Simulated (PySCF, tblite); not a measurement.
**B₃H₅O₄Si: geometry, infrared bands and NMR shifts**

What infrared bands and NMR shifts should B₃H₅O₄Si (`[SiH3]OB1OBOBO1`) show?

The runs use tblite 0.8.0 and PySCF 2.14.0, with density-fitted response routines of our own; the level of theory stands in each step. All values are computed, except where a source is named. Atoms count from 0, in the outputs and in this text.

### Step 1. Starting geometry

13 atoms, charge 0, multiplicity 1; geometry from: force field or distance geometry start.

Bonds of the start (Å): Si0–O1 1.73, O1–B2 1.46, B2–O3 1.45, O3–B4 1.47, B4–O5 1.48, O5–B6 1.47, B6–O7 1.48, O7–B2 1.47, Si0–H8 1.48, Si0–H9 1.46, Si0–H10 1.47, B4–H11 1.20, B6–H12 1.19.

### Step 2. Relaxing the molecule with GFN2-xTB

What the job is given:

```
{"job": {"kind": "relax", "xc": "GFN2-xTB", "basis": "xTB"}, "charge": 0, "multiplicity": 1}
Si     2.586800    -0.184600    -0.112800
O      1.049800    -0.789000    -0.624100
B      0.028200     0.104000    -0.075500
O     -0.496300    -0.002600     1.276200
B     -1.965400    -0.110400     1.263000
O     -2.611200     0.934100     0.433700
B     -2.078900     0.683100    -0.918700
O     -0.637900     0.970500    -1.065000
H      2.327700     1.135400     0.494400
H      3.458000    -0.068300    -1.275100
H      3.125700    -1.091000     0.912000
H     -2.378300    -1.210400     1.035800
H     -2.412600    -0.370500    -1.361400
```

The run is started by

```sh
OMP_NUM_THREADS=1 python probes_run.py task.json out
```

The driver reads the jobs from task.json and runs them one after another.

Standard output:

```text
step      E/eV     max force
  0    -665.75754    3.972
  1    -666.69139    2.899
  2    -667.36394    2.349
  3    -667.57748    1.174
  4    -667.69017    1.134
  5    -667.96366    1.384
  6    -668.23877    2.002
  7    -668.51169    2.306
  8    -668.83274    2.435
  9    -669.23627    1.909
 10    -669.46034    1.688
 11    -669.64424    1.557
 12    -669.88147    1.386
 13    -670.03175    1.403
 14    -670.15886    1.200
 15    -670.23170    1.072
 16    -670.31165    0.762
 17    -670.35086    0.506
 18    -670.36892    0.250
 19    -670.37518    0.202
 20    -670.37907    0.177
 21    -670.38171    0.150
 22    -670.38397    0.145
 23    -670.38606    0.144
 24    -670.38786    0.119
 25    -670.38900    0.087
 26    -670.38947    0.055
 27    -670.38975    0.041
 28    -670.39004    0.047
 29    -670.39043    0.056
 30    -670.39092    0.052
 31    -670.39139    0.049
 32    -670.39178    0.057
 33    -670.39218    0.081
 34    -670.39270    0.081
 35    -670.39329    0.054
 36    -670.39380    0.046
 37    -670.39416    0.050
 38    -670.39451    0.074
 39    -670.39501    0.085
 40    -670.39579    0.077
 41    -670.39683    0.102
 42    -670.39806    0.126
 43    -670.39954    0.121
 44    -670.40131    0.087
 45    -670.40339    0.120
 46    -670.40585    0.152
 47    -670.40836    0.145
 48    -670.41018    0.111
 49    -670.41177    0.112
 50    -670.41218    0.125
 51    -670.41355    0.111
 52    -670.41410    0.044
 53    -670.41437    0.037
 54    -670.41463    0.051
 55    -670.41494    0.070
 56    -670.41534    0.071
 57    -670.41564    0.039
 58    -670.41577    0.023
 59    -670.41584    0.020
 60    -670.41590    0.023
 61    -670.41597    0.020
 62    -670.41602    0.019
 63    -670.41605    0.018
 64    -670.41608    0.015
 65    -670.41611    0.017
 66    -670.41615    0.013
 67    -670.41617    0.011
 68    -670.41618    0.010
 69    -670.41620    0.014
 70    -670.41624    0.020
 71    -670.41628    0.021
 72    -670.41633    0.016
 73    -670.41636    0.013
 74    -670.41638    0.013
 75    -670.41641    0.019
 76    -670.41645    0.019
 77    -670.41648    0.014
 78    -670.41650    0.013
 79    -670.41652    0.013
 80    -670.41656    0.024
 81    -670.41663    0.033
 82    -670.41671    0.031
 83    -670.41676    0.016
 84    -670.41678    0.014
 85    -670.41680    0.016
 86    -670.41684    0.019
 87    -670.41690    0.025
 88    -670.41697    0.020
 89    -670.41701    0.019
 90    -670.41704    0.017
 91    -670.41706    0.013
 92    -670.41709    0.012
 93    -670.41711    0.009
```

Relaxation path: (not every step is listed)

| step | energy from step 0 (eV) | largest force (eV/Å) |
| --- | --- | --- |
| 0 | 0.0000 | 3.9719 |
| 1 | -0.9339 | 2.8985 |
| 2 | -1.6064 | 2.3491 |
| 3 | -1.8199 | 1.1739 |
| 4 | -1.9326 | 1.1342 |
| 5 | -2.2061 | 1.3839 |
| 6 | -2.4812 | 2.0019 |
| 7 | -2.7542 | 2.3058 |
| 8 | -3.0752 | 2.4346 |
| 16 | -4.5541 | 0.7616 |
| 24 | -4.6303 | 0.1194 |
| 32 | -4.6342 | 0.0570 |
| 40 | -4.6383 | 0.0768 |
| 48 | -4.6526 | 0.1113 |
| 56 | -4.6578 | 0.0711 |
| 64 | -4.6585 | 0.0150 |
| 72 | -4.6588 | 0.0159 |
| 80 | -4.6590 | 0.0236 |
| 88 | -4.6594 | 0.0200 |
| 89 | -4.6595 | 0.0185 |
| 90 | -4.6595 | 0.0173 |
| 91 | -4.6595 | 0.0127 |
| 92 | -4.6596 | 0.0121 |
| 93 | -4.6596 | 0.0090 |

Close pairs (by a distance rule), those that changed most:

| bond | before (Å) | after (Å) | change (Å) |
| --- | --- | --- | --- |
| O1–B2 | 1.464 | 1.324 | -0.140 |
| B6–O7 | 1.477 | 1.354 | -0.122 |
| B4–O5 | 1.482 | 1.361 | -0.121 |
| O3–B4 | 1.473 | 1.355 | -0.118 |
| O5–B6 | 1.475 | 1.362 | -0.113 |
| Si0–O1 | 1.729 | 1.625 | -0.104 |
| B2–O7 | 1.474 | 1.373 | -0.101 |
| B2–O3 | 1.454 | 1.381 | -0.073 |

The next job starts from the end point, and lists it.

### Step 3. Harmonic vibrations with GFN2-xTB

What the job is given:

```
{"job": {"kind": "ir", "xc": "GFN2-xTB", "basis": "xTB"}, "charge": 0, "multiplicity": 1}
Si     2.745810    -0.042105     0.074519
O      1.276870     0.180864    -0.582694
B     -0.020718     0.108089    -0.330159
O     -0.482819    -0.346474     0.889392
B     -1.814582    -0.414488     1.129896
O     -2.703194    -0.038606     0.170003
B     -2.259218     0.407749    -1.037449
O     -0.930421     0.482452    -1.287811
H      3.115507     1.225025     0.706597
H      3.543445    -0.362698    -1.106800
H      2.743809    -1.129820     1.052637
H     -2.196234    -0.797589     2.166849
H     -3.022644     0.728087    -1.862708
```

Standard output:

```text
mode    cm-1     km/mol
  1     -18.5      0.20
  2      63.0      0.24
  3      72.7      1.12
  4     137.4      1.26
  5     236.6      0.00
  6     328.7      9.78
  7     340.9      0.85
  8     417.4     11.50
  9     534.4     22.35
 10     600.0     28.90
 11     631.5     97.80
 12     638.9     50.66
 13     655.3     43.48
 14     747.1    194.81
 15     772.3    153.45
 16     779.6    326.97
 17     789.0      1.08
 18     790.8     73.47
 19     815.5    374.32
 20     922.3    131.13
 21     941.4      4.31
 22     973.8      7.49
 23    1030.1      1.29
 24    1103.0     11.24
 25    1119.9     18.95
 26    1244.3    746.06
 27    1276.8   1003.17
 28    1376.7    977.35
 29    2243.5    362.84
 30    2260.5    287.48
 31    2282.5    116.98
 32    2645.8    160.89
 33    2651.9    114.89
```

Which atoms move in the most intense modes:

| cm⁻¹ | km/mol | atoms |
| --- | --- | --- |
| 747 | 194.8 | H9 55 %, H8 34 % |
| 780 | 327.0 | H10 52 %, H8 24 % |
| 816 | 374.3 | H9 35 %, H8 29 %, H10 24 % |
| 1244 | 746.1 | O5 28 %, B2 25 %, B6 20 %, B4 11 % |
| 1277 | 1003.2 | B4 33 %, B6 26 %, O7 17 %, O3 12 % |
| 1377 | 977.4 | B2 61 %, O1 36 % |
| 2244 | 362.8 | H8 59 %, H10 37 % |
| 2260 | 287.5 | H10 46 %, H8 31 %, H9 19 % |

### Step 4. Nuclear shieldings: PBE0/pcSseg-1

Settings changed since step 3:

```diff
@@ -1,2 +1,2 @@
-{"job": {"kind": "ir", "xc": "GFN2-xTB", "basis": "xTB"}, "charge": 0, "multiplicity": 1}
+{"job": {"kind": "nmr", "xc": "PBE0", "basis": "pcSseg-1"}, "charge": 0, "multiplicity": 1}
 Si     2.745810    -0.042105     0.074519
```

With the program's defaults for keys left out, this is: GIAO PBE0/pcSseg-1 NMR shielding, non-relativistic, gas phase.

Standard output:

```text
coarse grid: 12328 points
cycle   1  E = -667.4246056543  dE =  1.447e+00  |g| = 1.127e+00  |ddm| = 3.285e+00
cycle   2  E = -667.2105447080  dE =  2.141e-01  |g| = 1.575e+00  |ddm| = 1.526e+00
cycle   3  E = -667.6388261338  dE = -4.283e-01  |g| = 7.694e-02  |ddm| = 9.804e-01
cycle   4  E = -667.6395146888  dE = -6.886e-04  |g| = 5.440e-02  |ddm| = 8.157e-02
cycle   5  E = -667.6400121249  dE = -4.974e-04  |g| = 1.052e-02  |ddm| = 3.242e-02
cycle   6  E = -667.6400320696  dE = -1.994e-05  |g| = 1.939e-03  |ddm| = 8.303e-03
cycle   7  E = -667.6400327069  dE = -6.373e-07  |g| = 8.540e-04  |ddm| = 1.710e-03
final grid: 117248 points
cycle   8  E = -667.7241355240  dE = -5.116e-05  |g| = 1.076e-02  |ddm| = 2.090e-02
cycle   9  E = -667.7241184619  dE =  1.706e-05  |g| = 1.486e-02  |ddm| = 1.237e-02
cycle  10  E = -667.7241547040  dE = -3.624e-05  |g| = 5.366e-04  |ddm| = 7.645e-03
cycle  11  E = -667.7241547478  dE = -4.383e-08  |g| = 3.068e-04  |ddm| = 5.168e-04
cycle  12  E = -667.7241547628  dE = -1.496e-08  |g| = 5.814e-05  |ddm| = 1.833e-04
cycle  13  E = -667.7241547635  dE = -6.630e-10  |g| = 1.076e-05  |ddm| = 6.073e-05
converged SCF energy = -667.7241547635

GIAO shielding tensors (ppm)
atom      isotropic    diamagn.    paramagn.     s11        s22        s33       span
  0 Si     389.130     879.408    -490.278    354.208    357.650    455.532    101.324
  1 O      261.251     397.070    -135.819    172.925    276.118    334.710    161.785
  2 B       86.445     199.421    -112.977     73.688     88.745     96.901     23.213
  3 O      145.619     397.050    -251.431      1.656    118.400    316.800    315.144
  4 B       73.575     196.638    -123.063     58.563     68.148     94.016     35.453
  5 O      119.961     393.598    -273.636    -71.076     96.845    334.113    405.189
  6 B       73.500     195.534    -122.035     57.634     68.824     94.041     36.407
  7 O      143.563     395.976    -252.414      2.276    114.999    313.413    311.137
  8 H       26.537      28.883      -2.345     23.243     24.897     31.472      8.228
  9 H       26.584      28.400      -1.817     22.911     25.104     31.736      8.825
 10 H       26.340      29.290      -2.950     22.978     25.446     30.596      7.618
 11 H       27.248      29.792      -2.543     23.823     26.771     31.152      7.329
 12 H       27.240      29.016      -1.776     23.823     26.596     31.301      7.478
```

Wall time 21 s (1 thread of Arm Neoverse V2, shared host); peak memory 0.74 GiB.

The references, computed at this level on geometries of the same kind, shield at (ppm): ¹H TMS 31.72, ²⁹Si TMS 349.2, ¹⁷O H2O 336.1, ¹¹B BF3·OEt2 100.1. Their shielding less the atom's gives the shift. The references are single molecules in the gas phase, so shifts against H2O, NH3, PH3, H3PO4 or CFCl3 are not on the usual liquid scales and can be off by tens of ppm. Atoms listed in one row are averaged.

| atoms | environment | σ (ppm) | δ (ppm) |
| --- | --- | --- | --- |
| H8, H9, H10 | hydrogen on a silicon bonded to O | 26.49 | 5.23 |
| H11, H12 | hydrogen on a boron bonded to 2 O, in a 6-membered ring | 27.24 | 4.47 |
| Si0 | silicon bonded to O, 3 H | 389.1 | -40.0 |
| O5 | oxygen bonded to 2 B, in a 6-membered ring | 120.0 | 216.1 |
| O3, O7 | oxygen bonded to 2 B, in a 6-membered ring | 144.6 | 191.5 |
| O1 | oxygen bonded to B, Si | 261.3 | 74.8 |
| B4, B6 | boron bonded to 2 O, H, in a 6-membered ring | 73.5 | 26.5 |
| B2 | boron bonded to 3 O, in a 6-membered ring | 86.4 | 13.6 |

The run also stored atomic charges by several schemes (e):

| atoms | Mulliken | IAO | Hirshfeld | ESP fit |
| --- | --- | --- | --- | --- |
| Si0 | 0.69 | 0.89 | 0.41 | 0.59 |
| O1 | -0.57 | -0.63 | -0.26 | -0.63 |
| B2 | 0.70 | 0.63 | 0.33 | 1.28 |
| O3, O7 | -0.48 | -0.45 | -0.22 | -0.81 |
| B4, B6 | 0.50 | 0.42 | 0.25 | 0.88 |
| O5 | -0.48 | -0.43 | -0.21 | -0.74 |

Mayer bond orders: Si0–O1 0.88, O1–B2 1.17, B2–O3 1.03, O3–B4 1.11, B4–O5 1.10, O5–B6 1.09, B6–O7 1.13, O7–B2 1.07.

Ring of atoms B2, O3, B4, O5, B6, O7: NICS(0) -1.9, NICS(1) -2.4, NICS(1)zz -1.9 ppm (means of both faces).

Orbitals, density, ELF and potential are computed afterwards from the orbital file.

Frontier orbitals at PBE0/pcSseg-1, with the share of their density that lies nearest to each atom:

| orbital | energy (eV) | lies on |
| --- | --- | --- |
| HOMO | -9.35 | O1 25 %; H9 25 %; H8 10 % |
| LUMO | -0.37 | B4, B6 about 29 % each; H11, H12 about 10 % each; O3, O7 about 7 % each |

ELF in a plane through or near 10 of the atoms.

Values, 10 rows by 14 columns:
```
0.00 0.00 0.00 0.00 0.00 0.00 0.00 0.00 0.00 0.00 0.00 0.00 0.00 0.00
0.00 0.00 0.00 0.00 0.00 0.00 0.00 0.00 0.00 0.00 0.00 0.00 0.00 0.00
0.00 0.00 0.00 0.03 0.00 0.00 0.00 0.26 0.25 0.02 0.98 0.96 0.00 0.00
0.00 0.01 0.72 0.90 0.03 0.62 0.20 0.73 0.85 0.30 1.00 1.00 0.10 0.00
0.00 0.02 0.71 0.86 0.13 0.61 0.83 0.46 0.76 0.14 0.26 0.08 0.00 0.00
0.00 0.00 0.09 0.09 0.65 0.67 0.35 0.74 0.18 0.73 0.48 0.72 0.00 0.00
0.00 0.00 0.05 0.93 0.98 0.06 0.42 0.79 0.67 0.40 0.20 0.13 0.00 0.00
0.00 0.00 0.00 0.54 0.70 0.02 0.05 0.12 0.53 1.00 0.98 0.02 0.00 0.00
0.00 0.00 0.00 0.00 0.00 0.00 0.00 0.00 0.63 1.00 0.84 0.00 0.00 0.00
0.00 0.00 0.00 0.00 0.00 0.00 0.00 0.00 0.00 0.00 0.00 0.00 0.00 0.00
```
The map spans 12.2 Å across and 10.0 Å up, centred on the molecule. Atoms in the plane (x, y in Å): Si0 (-2.7, 0.0), O1 (-1.2, 0.7), B2 (0.0, 0.3), O3 (0.4, -1.0), B4 (1.8, -1.3), O5 (2.7, -0.3), B6 (2.3, 1.0), O7 (1.0, 1.3), H11 (2.1, -2.4), H12 (3.1, 1.9).

On the surface of density 0.002 e/bohr³ the electrostatic potential runs from -1.08 V near O7 to 1.73 V near B2.

### Step 5. What came out

```
                                                                    quantity                   value
                                   strongest single infrared mode (GFN2-xTB)  1277 cm⁻¹, 1003 km/mol
                                                zero-point energy (GFN2-xTB)           44.9 kcal/mol
      ¹H shifts against TMS (PBE0/pcSseg-1, means over atoms taken as alike)          5.23, 4.47 ppm
                                     ²⁹Si shifts against TMS (PBE0/pcSseg-1)               -40.0 ppm
     ¹⁷O shifts against H2O (PBE0/pcSseg-1, means over atoms taken as alike)  216.1, 191.5, 74.8 ppm
¹¹B shifts against BF3·OEt2 (PBE0/pcSseg-1, means over atoms taken as alike)          26.5, 13.6 ppm
                                       surface potential, least and greatest      -1.08 V and 1.73 V
```

What this shows: Relaxing lowered the energy by 4.660 eV in 93 steps; the close pair that moved most is O1–B2, from 1.464 to 1.324 Å. The lowest mode is slightly imaginary (18i cm⁻¹), a soft motion within the noise of the Hessian, so the minimum is not strictly shown. The strongest single mode, at 1277 cm⁻¹, is carried by B4, B6, O7, O3. GFN2-xTB is a fitted tight-binding method: band positions and strengths are rough. Its intensities can rank the bands wrongly. At PBE0/pcSseg-1: The largest span, 405 ppm, is at O5, where the paramagnetic term is -274 ppm. At PBE0/pcSseg-1, counted by nearest atom on the grid, the HOMO lies on O1 25 %; H9 25 %, the LUMO on B4, B6 about 29 % each; H11, H12 about 10 % each.
